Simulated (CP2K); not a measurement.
# C2H5BCl2N (SMILES [CH2]N(C)B(Cl)Cl): GFN1-xTB

What is the energy change on altering one bond length of C2H5BCl2N at GFN1-xTB? 

Program for the calculation: CP2K 2026.2.

1 further run of the same task is left out (set aside as unsound or not needed).

## 1. The molecule

C2H5BCl2N: 11 atoms, total charge 0, spin state doublet. As SMILES, `[CH2]N(C)B(Cl)Cl`. Geometry: a rough force-field guess. This is one conformer, not always the lowest.

Bond lengths: C1–N2 1.459 Å, N2–C3 1.437 Å, N2–B4 1.523 Å, B4–Cl5 1.853 Å, B4–Cl6 1.878 Å, C1–H7 1.060 Å, C1–H8 1.133 Å, C3–H9 1.165 Å, C3–H10 1.125 Å, C3–H11 1.120 Å. Some angles: C1–N2–C3 107.4°, C1–N2–B4 113.8°, C3–N2–B4 107.4°, N2–B4–Cl5 119.8°, N2–B4–Cl6 121.2°, Cl5–B4–Cl6 118.3°, N2–C1–H7 113.1°, N2–C1–H8 106.0°, N2–C3–H9 114.2°, N2–C3–H10 112.9°.

## 2. Energy and gradient at GFN1-xTB

The input, gas.inp:

```
&GLOBAL
  PROJECT gas
  RUN_TYPE ENERGY_FORCE
  PRINT_LEVEL MEDIUM
&END

&FORCE_EVAL
  METHOD QS
  &DFT
    MULTIPLICITY 2
    SPIN_POLARIZED T
    &QS
      METHOD XTB
      EPS_DEFAULT 1.0E-10
      &XTB
        GFN_TYPE 1
        CHECK_ATOMIC_CHARGES F
      &END
    &END
    &POISSON
      PERIODIC NONE
      POISSON_SOLVER ANALYTIC
    &END
    &SCF
      SCF_GUESS ATOMIC
      EPS_SCF 1.0E-06
      MAX_SCF 40
      &OT
        MINIMIZER DIIS
        PRECONDITIONER FULL_SINGLE_INVERSE
      &END
      &OUTER_SCF
        EPS_SCF 1.0E-06
        MAX_SCF 8
      &END
    &END
    &PRINT
      &MOMENTS
        PERIODIC F
        REFERENCE COM
        MAX_MOMENT 1
      &END
      &MO_CUBES
        NLUMO 3
        NHOMO -1
        WRITE_CUBE F
      &END
      &HIRSHFELD OFF
      &END
    &END
  &END
  &SUBSYS
    &CELL
      ABC 19.9 20.2 19.6
      PERIODIC NONE
    &END
    &COORD
      C     -0.984300    -1.108100     0.127100
      N     -0.008500    -0.191600    -0.452600
      C      1.178600    -0.259400     0.354700
      B     -0.464300     1.261700    -0.469800
      Cl    -0.675800     2.141300    -2.086800
      Cl    -1.076200     2.109000     1.090100
      H     -0.634400    -2.106800     0.183300
      H     -1.897400    -1.054300    -0.541000
      H      1.009800     0.005900     1.476800
      H      1.991000     0.431300    -0.003500
      H      1.626800    -1.286100     0.342300
    &END
    &TOPOLOGY
      &CENTER_COORDINATES
      &END
    &END
  &END
  &PRINT
    &FORCES ON
    &END
  &END
&END
```

Started as:

```bash
$ OMP_NUM_THREADS=1 cp2k.psmp gas.inp > gas.out
```

What it wrote:

```text
CP2K| version string:                                       CP2K version 2026.2
[...]
 GLOBAL| Method name                                                        CP2K
[...]
 GLOBAL| Run type                                                   ENERGY_FORCE
[...]
                             - Atoms:                                         11
[...]
                             - Spherical basis functions:                     44
[...]
 Number of electrons:                                                         18
[...]
     1 OT DIIS     0.80E-01    0.1     0.03763544       -19.9043892648 -1.99E+01
[...]
    18 OT DIIS     0.80E-01    0.0     0.00000087       -19.9987644179 -9.80E-10
  *** SCF run converged in    18 steps ***
[...]
 TB_DIPOLE| Moment [Debye]          1.29967185      -0.83990692       0.48252887
 TB_DIPOLE| Derivative [a.u.]       0.00000000       0.00000000       0.00000000
[...]
 ENERGY| Total FORCE_EVAL ( QS ) energy [hartree]            -19.998764418085234
 FORCES| Atomic forces [hartree/bohr]
 FORCES|   Atom     x               y               z               |f|
 FORCES|      1 -1.53463950E-02  3.44848138E-02 -5.66144367E-02   6.80434322E-02
 FORCES|      2 -2.90060908E-02  1.16027344E-02  3.37428560E-02   4.59843134E-02
 FORCES|      3  4.76302289E-02  5.24100208E-04  3.30828611E-02   5.79947333E-02
 FORCES|      4 -2.30873442E-02  1.22217704E-02 -1.02431040E-02   2.80591930E-02
 FORCES|      5  7.44048450E-03 -2.11107574E-02  4.10888146E-02   4.67901226E-02
 FORCES|      6  1.65886286E-02 -2.00053256E-02 -3.69928334E-02   4.52091294E-02
 FORCES|      7  9.71766858E-03 -1.38263283E-02  8.01401280E-03   1.87036049E-02
 FORCES|      8  1.27109335E-02 -1.17809999E-03  2.14533027E-02   2.49639730E-02
 FORCES|      9 -4.16150942E-04 -6.89875349E-03 -3.36110180E-02   3.43142319E-02
 FORCES|     10 -1.60539734E-02 -8.95705525E-03  1.94494698E-03   1.84862576E-02
 FORCES|     11 -1.01779898E-02  1.31429012E-02 -1.86540215E-03   1.67274341E-02
 FORCES| Sum    -3.86843335E-16  3.19189120E-16 -5.15646553E-16
 FORCES| Total atomic force                                       7.19319698E-16
[...]
```

Wall time 1.8 s (1 thread of Intel Xeon Platinum 8259CL at 2.50GHz (Skylake/Cascade Lake), shared host); peak memory 0.2 GiB.

## 3. The distorted shape, same level

The input, calc.inp:

```
&force_eval
   method QS
   &dft
      multiplicity 2
      uks T
      &qs
         method XTB
         eps_default 1.0E-10
         &xtb
            gfn_type 1
            check_atomic_charges F
         &end xtb
      &end qs
      &poisson
         periodic NONE
         poisson_solver ANALYTIC
      &end poisson
      &scf
         scf_guess ATOMIC
         eps_scf 1.0E-06
         max_scf 40
         &ot
            minimizer DIIS
            preconditioner FULL_SINGLE_INVERSE
         &end ot
         &outer_scf
            eps_scf 1.0E-06
            max_scf 8
         &end outer_scf
      &end scf
      &print
         &moments
            periodic F
            reference COM
            max_moment 1
         &end moments
         &mo_cubes
            nlumo 3
            nhomo -1
            write_cube F
         &end mo_cubes
         &hirshfeld OFF
         &end hirshfeld
      &end print
   &end dft
   &subsys
      &cell
         abc 19.9 20.2 19.7
         periodic NONE
      &end cell
      &coord
         C     -0.967414    -1.134639     0.014851
         N      0.008386    -0.218139    -0.564849
         C      1.195486    -0.285939     0.242451
         B     -0.447414     1.235161    -0.582049
         Cl    -0.658914     2.114761    -2.199049
         Cl    -1.059314     2.082461     0.977851
         H     -0.617514    -2.133339     0.071051
         H     -1.880514    -1.080839    -0.653249
         H      1.009800     0.005900     1.476800
         H      2.007886     0.404761    -0.115749
         H      1.643686    -1.312639     0.230051
      &end coord
      &topology
         &center_coordinates
         &end center_coordinates
      &end topology
   &end subsys
   &print
      &forces ON
      &end forces
   &end print
&end force_eval
&global
   project calc
   run_type ENERGY_FORCE
   print_level MEDIUM
&end global
```

Started as:

```bash
$ OMP_NUM_THREADS=1 cp2k.psmp -i calc.inp > calc.out 2>&1
```

What it wrote:

```text
CP2K| version string:                                       CP2K version 2026.2
[...]
 GLOBAL| Method name                                                        CP2K
[...]
 GLOBAL| Run type                                                   ENERGY_FORCE
[...]
                             - Atoms:                                         11
[...]
                             - Spherical basis functions:                     44
[...]
 Number of electrons:                                                         18
[...]
     1 OT DIIS     0.80E-01    0.1     0.03764001       -19.8930442238 -1.99E+01
[...]
    18 OT DIIS     0.80E-01    0.0     0.00000084       -19.9872618168 -8.34E-10
  *** SCF run converged in    18 steps ***
[...]
 TB_DIPOLE| Moment [Debye]          1.23804819      -0.84000039       0.41205688
 TB_DIPOLE| Derivative [a.u.]       0.00000000       0.00000000       0.00000000
[...]
 ENERGY| Total FORCE_EVAL ( QS ) energy [hartree]            -19.987261816957805
 FORCES| Atomic forces [hartree/bohr]
 FORCES|   Atom     x               y               z               |f|
 FORCES|      1 -1.55479582E-02  3.42268582E-02 -5.71336703E-02   6.83920544E-02
 FORCES|      2 -2.59075875E-02  1.16012579E-02  3.78241378E-02   4.72912008E-02
 FORCES|      3  4.05354164E-02  6.88359565E-03  5.63889232E-02   6.97869223E-02
 FORCES|      4 -2.32502277E-02  1.26617903E-02 -1.00001803E-02   2.83001347E-02
 FORCES|      5  7.45694776E-03 -2.11512722E-02  4.10961104E-02   4.68174398E-02
 FORCES|      6  1.66360101E-02 -2.01137516E-02 -3.72584393E-02   4.54918799E-02
 FORCES|      7  9.69483510E-03 -1.37793010E-02  8.14485038E-03   1.87135660E-02
 FORCES|      8  1.26499920E-02 -1.20199126E-03  2.14516750E-02   2.49327383E-02
 FORCES|      9  5.61746463E-03 -1.45563343E-02 -6.50614880E-02   6.69062029E-02
 FORCES|     10 -1.68839440E-02 -8.52609750E-03  4.13552689E-03   1.93614175E-02
 FORCES|     11 -1.10009486E-02  1.39552460E-02  4.12554230E-04   1.77747000E-02
 FORCES| Sum     4.85722573E-17  5.55111512E-17 -1.67183975E-16
 FORCES| Total atomic force                                       1.82732683E-16
[...]
```

It took 1.8 s on 1 thread of Intel Xeon Platinum 8259CL at 2.50GHz (Skylake/Cascade Lake), shared host; peak memory 0.2 GiB.

## 4. Results

At GFN1-xTB:

```
                                                         quantity          value
                                        first shape: total energy   -19.99876 Eh
           first shape: dipole moment (from atomic charges alone)         1.62 D
                  first shape: HOMO energy (highest over α and β)       -9.48 eV
                                   first shape: dispersion energy  -12.58 kJ/mol
                            first shape: largest force on an atom     3.499 eV/Å
                                    distorted shape: total energy   -19.98726 Eh
       distorted shape: dipole moment (from atomic charges alone)         1.55 D
              distorted shape: HOMO energy (highest over α and β)       -9.52 eV
                               distorted shape: dispersion energy  -12.60 kJ/mol
                        distorted shape: largest force on an atom     3.589 eV/Å
energy change with the C3–H9 bond stretched from 1.165 to 1.282 Å       0.313 eV
```

What this shows: With the C3–H9 bond stretched from 1.165 to 1.282 Å the energy rises by 0.31 eV (7.2 kcal/mol). The first shape isn't relaxed at this level, so the change isn't measured from a minimum. The largest force (first shape) is 3.50 eV/Å: the shape isn't a stationary point for this species at this level. The dipole (first shape) comes from point charges on the atoms alone, without atomic dipoles, so it is partial. The dipole (distorted shape) comes from point charges on the atoms alone, without atomic dipoles, so it is partial.
